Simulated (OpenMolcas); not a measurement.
# A workflow on Si2NH5F (SMILES N[Si](F)[SiH3]), part 2 of 4

OpenMolcas 26.06. The steps go on from the part before.

### Step 4. An energy scan at CASPT2(3,3)/ANO-R1 (sfX2C, RICD fitting, ipea shift 0.25 Eh, pt2 variant SS) (run 3)

step3.input

```
* FH5NSi2 CASPT2
>>> COPY $CurrDir/step2.RasOrb $Project.RasOrb
>>> ForEach K in (1, 2, 3, 4, 5, 6, 7, 8, 9)
&GATEWAY
Coord = $CurrDir/point$K.xyz
Basis = ANO-R1
Group = NoSym
RICD
&SEWARD
&RASSCF
FileOrb = $Project.RasOrb
Spin = 2
Nactel = 3 0 0
Inactive = 23
Ras2 = 3
OrbListing = Nothing
&CASPT2
Imaginary = 0.2
Frozen = 12
>>> EndDo
```

The run is started by

```
$ export MOLCAS_MEM=1860
$ pymolcas step3.input > step3.log
```

The log of the run:

```text
--- Start Module: gateway ---

                                              &GATEWAY

                       available to each process: 1.9 GB of memory, 1 thread

++    Symmetry information:
      ---------------------

                    Character Table for C1

                             E
                    a        1  x, y, xy, Rz, z, xz, Ry, yz, Rx, I
--

++    Basis set information:
      ----------------------

      Basis set label: N.ANO-R...3S2P1D.

      Electronic valence basis set:
      ------------------
      Associated Effective Charge   7.000000 au
      Associated Actual Charge      7.000000 au
      Nuclear Model: Finite nucleus - Gaussian distribution
        Gaussian exponent, Xi/bohr**(-2):  6.28656E+08

      Shell  nPrim  nBasis  Cartesian Spherical Contaminant
         s      13       3        X
         p       8       2        X
         d       4       1                 X

      Basis set label: SI.ANO-R...4S3P1D.

      Electronic valence basis set:
      ------------------
      Associated Effective Charge  14.000000 au
      Associated Actual Charge     14.000000 au
      Nuclear Model: Finite nucleus - Gaussian distribution
        Gaussian exponent, Xi/bohr**(-2):  4.34677E+08

      Shell  nPrim  nBasis  Cartesian Spherical Contaminant
         s      16       4        X
         p      11       3        X
         d       7       1                 X

      Basis set label: F.ANO-R...3S2P1D.

      Electronic valence basis set:
      ------------------
      Associated Effective Charge   9.000000 au
      Associated Actual Charge      9.000000 au
      Nuclear Model: Finite nucleus - Gaussian distribution
        Gaussian exponent, Xi/bohr**(-2):  5.35469E+08

      Shell  nPrim  nBasis  Cartesian Spherical Contaminant
         s      13       3        X
         p       8       2        X
         d       4       1                 X

      Basis set label: SI.ANO-R...4S3P1D.

      Electronic valence basis set:
      ------------------
      Associated Effective Charge  14.000000 au
      Associated Actual Charge     14.000000 au
      Nuclear Model: Finite nucleus - Gaussian distribution
        Gaussian exponent, Xi/bohr**(-2):  4.34677E+08

      Shell  nPrim  nBasis  Cartesian Spherical Contaminant
         s      16       4        X
         p      11       3        X
         d       7       1                 X

      Basis set label: H.ANO-R...2S1P.

      Electronic valence basis set:
      ------------------
      Associated Effective Charge   1.000000 au
      Associated Actual Charge      1.000000 au
      Nuclear Model: Finite nucleus - Gaussian distribution
        Gaussian exponent, Xi/bohr**(-2):  2.12482E+09

      Shell  nPrim  nBasis  Cartesian Spherical Contaminant
         s       7       2        X
         p       4       1        X
--

++    Molecular structure info:
      -------------------------

                    ************************************************
                    **** Cartesian Coordinates / bohr, angstrom ****
                    ************************************************

     Center  Label                x              y              z                     x              y              z
        1      N1              -1.821847       2.273794      -1.271865             -0.964080       1.203240      -0.673042
        2      SI2             -1.602299      -0.609248      -1.092451             -0.847900      -0.322400      -0.578100
        3      F3              -0.936359      -1.909946      -3.774161             -0.495500      -1.010700      -1.997200
[... 5 lines of this table left out ...]
        9      H9               0.595264      -1.124009       4.413644              0.315000      -0.594800       2.335600

                    ***************************************
                    *    InterNuclear Distances / bohr    *
                    ***************************************

               1 N1            2 SI2           3 F3            4 SI4           5 H5            6 H6
    1 N1       0.000000
    2 SI2      2.896950        0.000000
    3 F3       4.954721        3.053991        0.000000
    4 SI4      6.048865        4.433015        6.139737        0.000000
[... 4 lines of this table left out ...]
    9 H9       7.050710        5.950743        8.366823        2.808873        8.729574        7.131823

               7 H7            8 H8            9 H9
    7 H7       0.000000
    8 H8       4.578874        0.000000
    9 H9       4.579378        4.568138        0.000000

                    *******************************************
                    *    InterNuclear Distances / angstrom    *
                    *******************************************

               1 N1            2 SI2           3 F3            4 SI4           5 H5            6 H6
    1 N1       0.000000
    2 SI2      1.533000        0.000000
    3 F3       2.621925        1.616103        0.000000
    4 SI4      3.200922        2.345851        3.249009        0.000000
[... 4 lines of this table left out ...]
    9 H9       3.731075        3.148998        4.427532        1.486392        4.619491        3.773998

               7 H7            8 H8            9 H9
    7 H7       0.000000
    8 H8       2.423036        0.000000
    9 H9       2.423302        2.417354        0.000000

[... 148 lines left out ...]
      Convergence after 20 iterations
[... 12 lines left out ...]
      conf/sym  111     Coeff  Weight
[... 14 lines left out ...]
      RASSCF energy for state  1                   -736.09490101
[... 42 lines left out ...]
      Dipole Moment (debye):
[... 130 lines left out ...]
      Imaginary shift                            0.20
[... 51 lines left out ...]
      Total energy:            -736.6222280791
[... 303 lines left out ...]
                                         RASSCF iterations: Energy and convergence statistics
[... 21 lines left out ...]
      energy=    -736.119449
[... 11 lines left out ...]
++    Final optimization conditions:
[... 17 lines left out ...]
      Von Neumann Entropy (Root   1) =  0.56523
[... 117 lines left out ...]
 ###    WARNING: User changed nr of frozen orbitals.                         ###
[... 89 lines left out ...]
      Reference energy:        -736.1194492356
[... 240 lines left out ...]
      Nuclear repulsion energy =  209.77547097
[... 88 lines left out ...]
      printout of CI-coefficients larger than  0.05 for root  1
[... 9 lines left out ...]
      *                                                    Final results                                                     *
[... 19 lines left out ...]
::    RASSCF root number  1 Total energy:   -736.10923652
[... 105 lines left out ...]
      Spin density orbitals for root   1 are written to the SPDORB.1 file
[... 99 lines left out ...]
  FINAL CASPT2 RESULT:
[... 26 lines left out ...]
::    CASPT2 Root  1     Total energy:   -736.63617241
[... 300 lines left out ...]
      Note: transformation to natural orbitals
[... 8 lines left out ...]
      Natural orbitals and occupation numbers for root  1
[... 20 lines left out ...]
      Final state energy(ies):
[... 107 lines left out ...]
      Natural orbitals for root   1 are written to the RASORB.1 file
[... 72 lines left out ...]
 Compute H0 matrices for state    1
[... 35 lines left out ...]
      Reference weight:           0.85494
[... 313 lines left out ...]
      Convergence after 18 iterations
[... 12 lines left out ...]
      conf/sym  111     Coeff  Weight
[... 16 lines left out ...]
      RASSCF energy for state  1                   -736.01543959
[... 42 lines left out ...]
      Dipole Moment (debye):
[... 129 lines left out ...]
      Imaginary shift                            0.20
[... 50 lines left out ...]
      Total energy:            -736.5375672393
[... 306 lines left out ...]
                                         RASSCF iterations: Energy and convergence statistics
[... 21 lines left out ...]
      energy=    -736.003311
[... 11 lines left out ...]
++    Final optimization conditions:
[... 17 lines left out ...]
      Von Neumann Entropy (Root   1) =  0.75285
[... 116 lines left out ...]
 ###    WARNING: User changed nr of frozen orbitals.                         ###
[... 88 lines left out ...]
      Reference energy:        -736.0033111924
[... 241 lines left out ...]
      Nuclear repulsion energy =  184.94359145
[... 88 lines left out ...]
      printout of CI-coefficients larger than  0.05 for root  1
[... 9 lines left out ...]
      *                                                    Final results                                                     *
[... 19 lines left out ...]
::    RASSCF root number  1 Total energy:   -736.00865113
[... 100 lines left out ...]
      Spin density orbitals for root   1 are written to the SPDORB.1 file
[... 98 lines left out ...]
  FINAL CASPT2 RESULT:
[... 27 lines left out ...]
::    CASPT2 Root  1     Total energy:   -736.51346096
[... 300 lines left out ...]
      Note: transformation to natural orbitals
[... 8 lines left out ...]
      Natural orbitals and occupation numbers for root  1
[... 20 lines left out ...]
      Final state energy(ies):
[... 102 lines left out ...]
      Natural orbitals for root   1 are written to the RASORB.1 file
[... 72 lines left out ...]
 Compute H0 matrices for state    1
[... 33 lines left out ...]
      Reference weight:           0.86013
[... 316 lines left out ...]
      Convergence after 13 iterations
[... 12 lines left out ...]
      conf/sym  111     Coeff  Weight
[... 14 lines left out ...]
      RASSCF energy for state  1                   -736.01029750
[... 42 lines left out ...]
      Dipole Moment (debye):
[... 55 lines left out ...]
      NBO located      0.998 non-bonded electrons on atom N1
      NBO located      1.019 non-bonded electrons on atom SI2
      NBO located      0.998 non-bonded electrons on atom SI2
      NBO located      1.000 non-bonded electrons on atom SI2
      NBO located      0.999 non-bonded electrons on atom SI2
      NBO located      1.000 non-bonded electrons on atom SI2
      NBO located      1.000 non-bonded electrons on atom F3
      NBO located      0.990 non-bonded electrons on atom F3
      The remaining   12.811 electrons are to be considered as diffuse
--

--

      Average orbitals are written to the RASORB file
      Natural orbitals for root   1 are written to the RASORB.1 file
      Spin density orbitals for root   1 are written to the SPDORB.1 file

--- Stop Module: rasscf /rc=_RC_ALL_IS_WELL_ ---
--- Module rasscf spent 4 seconds ---

--- Start Module: caspt2 ---

                                              &CASPT2

                       available to each process: 1.9 GB of memory, 1 thread

 ###############################################################################
 ###    WARNING: User changed nr of frozen orbitals.                         ###
 ###############################################################################

++    Wave function specifications:
      -----------------------------

      Number of closed shell electrons          22
      Number of electrons in active shells       3
      Max number of holes in RAS1 space          0
      Max number of electrons in RAS3 space      0
      Number of inactive orbitals               11
      Number of active orbitals                  3
      Number of secondary orbitals              63
      Spin quantum number                      0.5
      State symmetry                             1
      Number of CSFs                             8
      Number of CASSCF root(s) available         1
      CASPT2 state passed to geometry opt.       1
      A file JOBMIX will be created
      This is a CASSCF or RASSCF reference function
--

++    Orbital specifications:
      -----------------------

      Symmetry species                           1
                                                 a
      Frozen orbitals                           12
      Inactive orbitals                         11
      Active orbitals                            3
      Secondary orbitals                        63
      Deleted orbitals                           0
      Number of basis functions                 89
--

++    CASPT2 specifications:
      ----------------------

      Type of calculation                        SS-CASPT2
      Fock operator                              state-specific
      IPEA shift                                 0.25
      Real shift                                 0.00
      Imaginary shift                            0.20
      The input orbitals will be transformed to quasi-canonical
--

--------------------------------------------------------------------------------
 Estimated memory requirements:
  POLY3 :                   250248
  RHS:                      539828
  SIGMA :                   516112
  PRPCTL:                        0
 Available workspace:    232485122

++ CASPT2 computation for group   1

********************************************************************************
 Multi-State initialization phase begins for group   1
--------------------------------------------------------------------------------
********************************************************************************
 Compute H0 matrices for state    1
--------------------------------------------------------------------------------
--------------------------------------------------------------------------------
 H0 matrices have been computed.

********************************************************************************
  CASPT2 EQUATION SOLUTION
--------------------------------------------------------------------------------

  Total nr of CASPT2 parameters:
   Before reduction:      427305
   After  reduction:      416955

 Variance of |WF0>:       1.9994987967

 The contributions to the second order correlation energy in atomic units.
-----------------------------------------------------------------------------------------------------------------------------
  IT.      VJTU        VJTI        ATVX        AIVX        VJAI        BVAT        BJAT        BJAI        TOTAL       RNORM
-----------------------------------------------------------------------------------------------------------------------------
   1    -0.000002   -0.000268   -0.000003   -0.010692   -0.017026   -0.008520   -0.053483   -0.409394   -0.499387    0.004857
   2    -0.000002   -0.000281   -0.000003   -0.010731   -0.017116   -0.008657   -0.053605   -0.409678   -0.500073    0.000925
   3    -0.000002   -0.000283   -0.000003   -0.010725   -0.017111   -0.008650   -0.053587   -0.409651   -0.500011    0.000196
   4    -0.000002   -0.000283   -0.000003   -0.010724   -0.017110   -0.008647   -0.053585   -0.409646   -0.500000    0.000034
   5    -0.000002   -0.000283   -0.000003   -0.010724   -0.017110   -0.008648   -0.053586   -0.409647   -0.500002    0.000005
-----------------------------------------------------------------------------------------------------------------------------

  FINAL CASPT2 RESULT:

      Reference energy:        -736.0102975003
      E2 (Non-variational):      -0.5000025118
      Shift correction:          -0.0026757595
      E2 (Variational):          -0.5026782713
      Total energy:            -736.5129757716
      Residual norm:              0.0000007177
      Reference weight:           0.86037

      Contributions to the CASPT2 correlation energy
      Active & Virtual Only:         -0.0086504717
      One Inactive Excited:          -0.0643118771
      Two Inactive Excited:          -0.4270401630

++ Denominators, etc.
--------------------------------------------------------------------------------------------------------------
 Report on small energy denominators, large coefficients, and large energy contributions.
CASE  SYMM ACTIVE-MIX  NON-ACTIVE INDICES          DENOMINATOR     RHS VALUE       COEFFICIENT     CONTRIBUTION
BJATM    1  Mu1.0001  In1.018 Se1.050 Se1.048       2.76767163      0.07730896     -0.02789354     -0.00215642
BJAIP    1  Se1.045 In1.018 Se1.045 In1.018         2.68330473      0.08295223     -0.03074340     -0.00255023
BJAIP    1  Se1.069 In1.019 Se1.069 In1.019         4.65383238      0.11750311     -0.02506309     -0.00294499
BJAIP    1  Se1.045 In1.022 Se1.045 In1.022         2.30641680      0.05918901     -0.02547165     -0.00150764
BJAIP    1  Se1.032 In1.023 Se1.032 In1.023         1.34676835      0.04210259     -0.03135726     -0.00132022
BJAIM    1  Se1.084 In1.017 Se1.084 In1.019         7.58929714      0.24417854     -0.03215809     -0.00785232
BJAIM    1  Se1.045 In1.018 Se1.045 In1.022         2.51710426      0.07072887     -0.02792508     -0.00197511
--

   (Skipping property calculation,
    use PROP keyword to activate)
--

  Total CASPT2 energies:
::    CASPT2 Root  1     Total energy:   -736.51297577

  A NEW JOBIPH FILE NAMED 'JOBMIX' IS PREPARED.
********************************************************************************
--- Stop Module: caspt2 /rc=_RC_ALL_IS_WELL_ ---
--- Module caspt2 spent 1 second ---

>>> END FOREACH

.##################.
.# Happy landing! #.
.##################.

    Timing: Wall=120.84 User=111.75 System=8.01
```

Wall time 2 min (1 thread of Intel Xeon Platinum 8259CL at 2.50GHz (Skylake/Cascade Lake), shared host); peak memory 0.088 GiB.

The scan, from its lowest point:

```tsv
Si2–N1 (Å)	energy (kJ/mol)
1.533	64.7
1.703	0.0
1.874	28.1
2.129	133.3
2.470	287.0
2.896	355.8
3.407	350.3
4.088	349.7
5.110	351.5
```

(Continued in part 3 of 4.)
